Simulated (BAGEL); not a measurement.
# singlet GeSiH4F+: a chain of runs

Aim: a single-point energy (singlet GeSiH4F+, HF/cc-pVDZ), then a single-point energy (doublet GeSiH4F, NEVPT2(3,3)/cc-pVDZ) of FGeH4Si. 

Program for the calculation: BAGEL 1.2.2.

**1. Starting point**

GeSiH4F+ has 7 atoms, charge +1, and is taken as a singlet. SMILES of the parent species: `F[SiH][GeH3]`. The Ge3–H5 distance was set to 3.536 Å, away from the relaxed value. That shape belongs to the parent species and isn't relaxed for this state. At this shape a bond of the SMILES string is far longer than usual.

Bond lengths: F1–Si2 1.610 Å, Si2–Ge3 2.386 Å, Si2–H4 1.494 Å, Ge3–H6 1.535 Å, Ge3–H7 1.540 Å. Angles: F1–Si2–Ge3 110.1°, F1–Si2–H4 106.6°, Ge3–Si2–H4 113.1°, Si2–Ge3–H6 109.9°, Si2–Ge3–H7 112.2°, H6–Ge3–H7 109.0°.

**2. A single-point energy at HF/cc-pVDZ (density fitting with svp-jkfit) (run 1)**

job.json

```json
{ "bagel" : [

{
  "title" : "molecule",
  "basis" : "cc-pvdz.json",
  "df_basis" : "svp-jkfit",
  "angstrom" : "true",
  "geometry" : [
    { "atom" : "F", "xyz" : [      -0.770869,      -2.514951,       3.274249 ] },
    { "atom" : "Si", "xyz" : [      -0.823069,      -1.857851,       1.805349 ] },
    { "atom" : "Ge", "xyz" : [       0.391131,       0.196049,       1.783149 ] },
    { "atom" : "H", "xyz" : [      -0.268069,      -2.876051,       0.863049 ] },
    { "atom" : "H", "xyz" : [       0.289700,       1.465200,      -1.516000 ] },
    { "atom" : "H", "xyz" : [      -0.273669,       1.207349,       2.727849 ] },
    { "atom" : "H", "xyz" : [       1.860031,       0.008149,       2.205149 ] }
  ]
},

{ "title" : "hf", "charge" : 1 },

{ "title" : "print", "file" : "orbitals.molden", "orbitals" : "true" }

]}
```

The basis set cc-pVDZ is read from a file made from the Basis Set Exchange's data (not shown).

Command:

```console
$ BAGEL_NUM_THREADS=1 BAGEL job.json > job.out
```

Log:

```text
* using 1 threads per process

  ===============================================================
  ===============================================================

  *** Geometry ***

  { "atom" : "F", "xyz" : [     -1.456731,     -4.752569,      6.187434 ] },
  { "atom" : "Si", "xyz" : [     -1.555375,     -3.510830,      3.411615 ] },
  { "atom" : "Ge", "xyz" : [      0.739130,      0.370479,      3.369663 ] },
  { "atom" : "H", "xyz" : [     -0.506577,     -5.434949,      1.630926 ] },
  { "atom" : "H", "xyz" : [      0.547454,      2.768827,     -2.864825 ] },
  { "atom" : "H", "xyz" : [     -0.517159,      2.281559,      5.154888 ] },
  { "atom" : "H", "xyz" : [      3.514949,      0.015399,      4.167128 ] },

  Number of auxiliary basis functions:      543

  Since a DF basis is specified, we compute 2- and 3-index integrals:
    o Being stored without compression. Storage requirement is 0.027 GB

  Number of basis functions:       79
  Number of electrons      :       59

    * METHOD: MOLECULE                             0.34

  *** RHF ***

  === Nuclear Repulsion ===
   235.8900073704

      * DIIS with orbital gradients will be used.

  === RHF iteration (cc-pvdz.json) ===
      0      -2465.31929293          0.01479253           0.12
      1      -2465.42511701          0.01154380           0.11
      2      -2465.52887009          0.00114582           0.11
      3      -2465.53062353          0.00026880           0.10
      4      -2465.53073342          0.00012269           0.10
      5      -2465.53076201          0.00007451           0.11
      6      -2465.53078086          0.00003964           0.10
      7      -2465.53078889          0.00001903           0.10
      8      -2465.53079066          0.00000645           0.09
      9      -2465.53079076          0.00000199           0.11
     10      -2465.53079077          0.00000061           0.10
     11      -2465.53079077          0.00000013           0.10
     12      -2465.53079077          0.00000005           0.10
     13      -2465.53079077          0.00000003           0.10
     14      -2465.53079077          0.00000001           0.09
    * SCF iteration converged.

    * Permanent dipole moment:
           (    0.881983,     0.455917,     1.227234) a.u.

    * METHOD: HF                                   1.83

    * METHOD: PRINT                                0.02

  ===============================================================
```

It took 2.4 s on 1 thread of Arm Neoverse V1, shared host; peak memory 0.15 GiB.

**3. Doublet neutral GeSiH4F: a single-point energy at NEVPT2(3,3)/cc-pVDZ (density fitting with svp-jkfit) (run 2)**

input.json

```json
{ "bagel": [

{
  "title": "molecule",
  "basis": "cc-pvdz.json",
  "df_basis": "svp-jkfit",
  "angstrom": true,
  "geometry": [
    { "atom": "F", "xyz": [   -0.770869,   -2.514951,    3.274249 ] },
    { "atom": "Si", "xyz": [   -0.823069,   -1.857851,    1.805349 ] },
    { "atom": "Ge", "xyz": [    0.391131,    0.196049,    1.783149 ] },
    { "atom": "H", "xyz": [   -0.268069,   -2.876051,    0.863049 ] },
    { "atom": "H", "xyz": [    0.289700,    1.465200,   -1.516000 ] },
    { "atom": "H", "xyz": [   -0.273669,    1.207349,    2.727849 ] },
    { "atom": "H", "xyz": [    1.860031,    0.008149,    2.205149 ] }
  ]
},
{
  "title": "hf",
  "charge": 1
},
{
  "title": "casscf",
  "nstate": 1,
  "nact": 3,
  "nclosed": 28,
  "nspin": 1,
  "active": [29, 30, 31],
  "maxiter": 200,
  "natocc": true
},
{
  "title": "nevpt2",
  "nstate": 1,
  "nact": 3,
  "nclosed": 28,
  "nspin": 1,
  "active": [29, 30, 31],
  "maxiter": 200,
  "natocc": true,
  "ncore": 15
},
{
  "title": "print",
  "file": "orbitals.molden",
  "orbitals": true
}

]}
```

The basis set cc-pVDZ is read from a file made from the Basis Set Exchange's data (not shown).

Command:

```console
$ BAGEL_NUM_THREADS=1 BAGEL input.json > input.out
```

Log:

```text
* using 1 threads per process

  ===============================================================
  ===============================================================

  *** Geometry ***

  { "atom" : "F", "xyz" : [     -1.456731,     -4.752569,      6.187434 ] },
  { "atom" : "Si", "xyz" : [     -1.555375,     -3.510830,      3.411615 ] },
  { "atom" : "Ge", "xyz" : [      0.739130,      0.370479,      3.369663 ] },
  { "atom" : "H", "xyz" : [     -0.506577,     -5.434949,      1.630926 ] },
  { "atom" : "H", "xyz" : [      0.547454,      2.768827,     -2.864825 ] },
  { "atom" : "H", "xyz" : [     -0.517159,      2.281559,      5.154888 ] },
  { "atom" : "H", "xyz" : [      3.514949,      0.015399,      4.167128 ] },

  Number of auxiliary basis functions:      543

[... 21 lines left out ...]
    * SCF iteration converged.
[... 1 line left out ...]
    * Permanent dipole moment:
[... 28 lines left out ...]
    * Second-order optimization converged. *
[... 5 lines left out ...]
      0  0     -2465.82319108     5.47e-02      0.00
      1  0     -2465.93361285     1.10e-02      0.00
      2  0     -2465.93667411     2.84e-03      0.00
[... 4 lines of this table left out ...]
      7  0 *   -2465.93712583     4.29e-16      0.00

     * ci vector, state   0, <S^2> = 0.7500
       2a.    -0.8088683314
       .a2    -0.5616971469
       aba    -0.1234988732
       baa    -0.0619057460
       aab    -0.0615931272
       .2a     0.0566632232

    * METHOD: CASSCF                               4.85

    * freezing 15 orbitals

  === DF-NEVPT2 calculation ===

    * 3-index integral transformation done
    * assembly done

      NEVPT2 correlation energy:   -0.3661161702      0.16

          (+0)     -0.3071519560
          (+0)'    -0.0079388204
          (+1)     -0.0154211467
          (+1)'    -0.0000374313
          (+2)     -0.0001163535
          (-1)     -0.0343184419
          (-1)'    -0.0001686387
          (-2)     -0.0009633817

      NEVPT2 total energy:       -2466.3032419999

    * METHOD: NEVPT2                               0.34

    * METHOD: PRINT                                0.02

  ===============================================================
```

Wall time 7.5 s (1 thread of Arm Neoverse V1, shared host); peak memory 0.15 GiB.

**4. What came out**

```
                             quantity           value
      run 1, HF/cc-pVDZ: total energy  -2465.53079 Eh
       run 1, HF/cc-pVDZ: HOMO energy       -12.48 eV
       run 1, HF/cc-pVDZ: LUMO energy        -7.32 eV
     run 1, HF/cc-pVDZ: HOMO–LUMO gap         5.17 eV
doublet neutral GeSiH4F: total energy  -2466.30324 Eh
```
